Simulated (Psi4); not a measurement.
# CH2F3Si (SMILES [CH2][Si](F)(F)F): USVWN5/def2-SVP

Aim: the vertical ionisation energy of CH2F3Si at USVWN5/def2-SVP, from 2 runs. 

The results are computed with Psi4 1.11.

2 further runs of the same task are left out: 2 set aside as unsound or not needed.

### Step 1. The molecule

CH2F3Si: 7 atoms, total charge 0, spin state doublet. SMILES: `[CH2][Si](F)(F)F`. Geometry: relaxed at PBE0-D4/def2-TZVP.

Bond lengths: C1–Si2 1.812 Å, Si2–F3 1.577 Å, Si2–F4 1.578 Å, Si2–F5 1.577 Å, C1–H6 1.084 Å, C1–H7 1.084 Å. Angles: C1–Si2–F3 111.1°, C1–Si2–F4 112.7°, C1–Si2–F5 111.2°, F3–Si2–F4 106.8°, F3–Si2–F5 108.2°, F4–Si2–F5 106.7°, Si2–C1–H6 122.2°, Si2–C1–H7 122.2°, H6–C1–H7 115.6°.

### Step 2. The energy at USVWN5/def2-SVP

Contents of ch2f3si.in:

```
memory 2.2 GB

molecule geom {
  0 2
  C
  Si 1 1.811516
  F 2 1.576555 1 111.05376
  F 2 1.577975 3 106.80421 1 123.20232
  F 2 1.576655 3 108.20302 4 114.51359
  H 1 1.084033 2 122.16648 3 27.94633
  H 1 1.084079 6 115.63589 2 -178.96505
  units angstrom
  symmetry c1
}

set {
  basis def2-SVP
  reference uks
  puream true
  e_convergence 1e-09
  d_convergence 1e-08
  scf_type pk
  dft_radial_points 99
  dft_spherical_points 590
  maxiter 100
}

e_tot, wfn = energy("scf", dft_functional={"name": "SVWN5", "x_functionals": {"LDA_X": {}}, "c_functionals": {"LDA_C_VWN": {}}}, return_wfn=True)
oeprop(wfn, "MAYER_INDICES", "DIPOLE", "QUADRUPOLE")
```

Run with:

```
$ psi4 -n 1 ch2f3si.in ch2f3si.out
```

ch2f3si.out:

```text
[...]
  Running in c1 symmetry.
[...]
  Nuclear repulsion =  252.903408551462348
[...]
  Multiplicity = 2
[...]
  Nalpha       = 25
  Nbeta        = 24
[...]
    Number of basis functions: 84
[...]
   @UKS iter   1:  -624.44676377612916   -1.99483e-01   8.74140e-03 DIIS/ADIIS
[...]
   @UKS iter  12:  -624.68485421627452   -4.54747e-12   7.42565e-09 DIIS
[...]
   @S^2 Observed:                7.520691638E-01
[...]
    Orbital Energies [Eh]
    ---------------------
    Alpha Occupied:
       1A    -65.208260     2A    -24.100728     3A    -24.100627
       4A    -24.100282     5A     -9.834459     6A     -5.116842
       7A     -3.563217     8A     -3.562900     9A     -3.558883
      10A     -1.095646    11A     -1.064793    12A     -1.063711
      13A     -0.644735    14A     -0.517423    15A     -0.456982
      16A     -0.454125    17A     -0.437805    18A     -0.412600
      19A     -0.400649    20A     -0.400515    21A     -0.378113
      22A     -0.371819    23A     -0.359857    24A     -0.350108
      25A     -0.241316
    Alpha Virtual:
[...]
  @UKS Final Energy:  -624.68485421627452
   => Energetics <=
    Nuclear Repulsion Energy =            252.9034085514623484
    One-Electron Energy =               -1374.3974296846022298
    Two-Electron Energy =                 551.9122988307776723
    DFT Exchange-Correlation Energy =     -55.1031319139121720
    Empirical Dispersion Energy =           0.0000000000000000
    VV10 Nonlocal Energy =                  0.0000000000000000
    Total Energy =                       -624.6848542162745161
[...]
 Multipole Moments:
 ------------------------------------------------------------------------------------
     Multipole            Electronic (a.u.)      Nuclear  (a.u.)        Total (a.u.)
 ------------------------------------------------------------------------------------
 L = 1.  Multiply by 2.5417464519 to convert [e a0] to [Debye]
 Dipole X            :          0.0054884           -0.0166382           -0.0111498
 Dipole Y            :         -0.0020337            0.0085822            0.0065485
 Dipole Z            :          5.1716526           -6.0621498           -0.8904972
 Magnitude           :                                                    0.8905911
 L = 2.  Multiply by 1.3450342976 to convert [e a0^2] to [Debye ang]
 Quadrupole XX       :       -130.2779874          104.1501270          -26.1278603
 Quadrupole XY       :         -3.0092449            3.4896747            0.4804298
[...]
```

It took 8.7 s on 1 thread of Intel Xeon 6975P-C (Granite Rapids), shared host; peak memory 0.49 GiB.

### Step 3. The singlet cation: energy and forces at SVWN5/def2-SVP

Contents of ch2f3si.py:

```python
import psi4

psi4.set_memory('2200 MB')
psi4.set_num_threads(1)
psi4.core.set_output_file('psi4.out', False)

m = psi4.geometry("""
1 1
C     -0.691800     0.401700     0.763500
Si     0.442900    -0.260900    -0.483500
F      0.009400     0.178500    -1.934200
F      0.495400    -1.838000    -0.481100
F      1.916900     0.241300    -0.236600
H     -1.731100     0.616200     0.542200
H     -0.380400     0.593100     1.784100
symmetry c1
no_reorient
no_com
""")

psi4.set_options({
    'basis': 'def2-SVP',
    'puream': True,
    'e_convergence': 1e-09,
    'd_convergence': 1e-08,
    'scf_type': 'pk',
    'dft_radial_points': 99,
    'dft_spherical_points': 590,
})

e_tot, wfn = psi4.gradient('scf', dft_functional={"name": "SVWN5", "x_functionals": {"LDA_X": {}}, "c_functionals": {"LDA_C_VWN": {}}}, molecule=m, return_wfn=True)
psi4.oeprop(wfn, 'MAYER_INDICES', 'DIPOLE', 'MULLIKEN_CHARGES', title='SCF')
print('gradient / Eh bohr^-1')
print(e_tot.np.round(6))
print(f'energy = {wfn.energy():.10f} Eh')
```

Run with:

```
$ python ch2f3si.py
```

psi4.out:

```text
[...]
  Running in c1 symmetry.
[...]
  Nuclear repulsion =  252.903389313826551
[...]
  Multiplicity = 1
[...]
  Nalpha       = 24
  Nbeta        = 24
[...]
    Number of basis functions: 84
[...]
   @RKS iter   1:  -624.17605917375647    7.12206e-02   6.59033e-03 DIIS/ADIIS
[...]
   @RKS iter  13:  -624.29102755491158   -2.72848e-12   2.97423e-09 DIIS
[...]
  @RKS Final Energy:  -624.29102755491158
   => Energetics <=
    Nuclear Repulsion Energy =            252.9033893138265512
    One-Electron Energy =               -1362.1205645692064081
    Two-Electron Energy =                 539.6369023142987089
    DFT Exchange-Correlation Energy =     -54.7107546138303746
    Empirical Dispersion Energy =           0.0000000000000000
    VV10 Nonlocal Energy =                  0.0000000000000000
    Total Energy =                       -624.2910275549115795
[...]
  -Total Gradient:
     Atom            X                  Y                   Z
    ------   -----------------  -----------------  -----------------
       1        0.001963467819     0.005553228728    -0.003023858040
       2       -0.041073891843     0.016995495751     0.046773938131
       3        0.010259749636    -0.008195091098    -0.001710468097
       4        0.011569750674     0.006601610522    -0.013122415570
       5        0.000610815106    -0.008996145847    -0.010591948728
       6        0.022979636292    -0.006237195671     0.004327464593
       7       -0.006282700193    -0.005779398642    -0.022612509710
[...]
 Multipole Moments:
 ------------------------------------------------------------------------------------
     Multipole            Electronic (a.u.)      Nuclear  (a.u.)        Total (a.u.)
 ------------------------------------------------------------------------------------
 L = 1.  Multiply by 2.5417464519 to convert [e a0] to [Debye]
 Dipole X            :        -42.1535744           41.0705517           -1.0830227
 Dipole Y            :         24.7239463          -24.1826363            0.5413101
 Dipole Z            :         46.0517751          -44.8409333            1.2108418
 Magnitude           :                                                    1.7123354
[...]
  Mulliken Charges: (a.u.)
   Center  Symbol    Alpha    Beta     Spin     Total
       1     C     2.99482  2.99482  0.00000  0.01035
       2    SI     6.55141  6.55141  0.00000  0.89718
       3     F     4.57561  4.57561  0.00000 -0.15121
       4     F     4.56204  4.56204  0.00000 -0.12408
       5     F     4.57416  4.57416  0.00000 -0.14832
       6     H     0.37090  0.37090  0.00000  0.25821
       7     H     0.37106  0.37106  0.00000  0.25787
   Total alpha = 24.00000, Total beta = 24.00000, Total charge =  1.00000
  Mayer Bond Indices:
[...]
```

On the terminal:

```text
gradient / Eh bohr^-1
[[ 0.001963  0.005553 -0.003024]
 [-0.041074  0.016995  0.046774]
 [ 0.01026  -0.008195 -0.00171 ]
 [ 0.01157   0.006602 -0.013122]
 [ 0.000611 -0.008996 -0.010592]
 [ 0.02298  -0.006237  0.004327]
 [-0.006283 -0.005779 -0.022613]]
energy = -624.2910275549 Eh
```

It took 7.5 s on 1 thread of Intel Xeon 6975P-C (Granite Rapids), shared host; peak memory 0.49 GiB.

### Step 4. Results

Level: USVWN5/def2-SVP.

| quantity | value |
| --- | --- |
| doublet CH2F3Si: total energy | -624.68485 Eh |
| doublet CH2F3Si: dipole moment | 2.26 D |
| doublet CH2F3Si: HOMO energy (highest over α and β) | -6.57 eV |
| doublet CH2F3Si: LUMO energy (lowest over α and β) | -4.89 eV |
| doublet CH2F3Si: ⟨S²⟩ | 0.752 |
| singlet cation: total energy | -624.29103 Eh |
| singlet cation: HOMO energy | -15.80 eV |
| singlet cation: LUMO energy | -14.63 eV |
| singlet cation: HOMO–LUMO gap | 1.18 eV |
| singlet cation: largest force on an atom | 3.318 eV/Å |
| vertical ionisation energy (to the singlet cation) | 10.717 eV |

In words: The vertical ionisation energy comes to 10.72 eV (1034 kJ/mol). Only the singlet of the ionised species was computed; a triplet could lie lower.
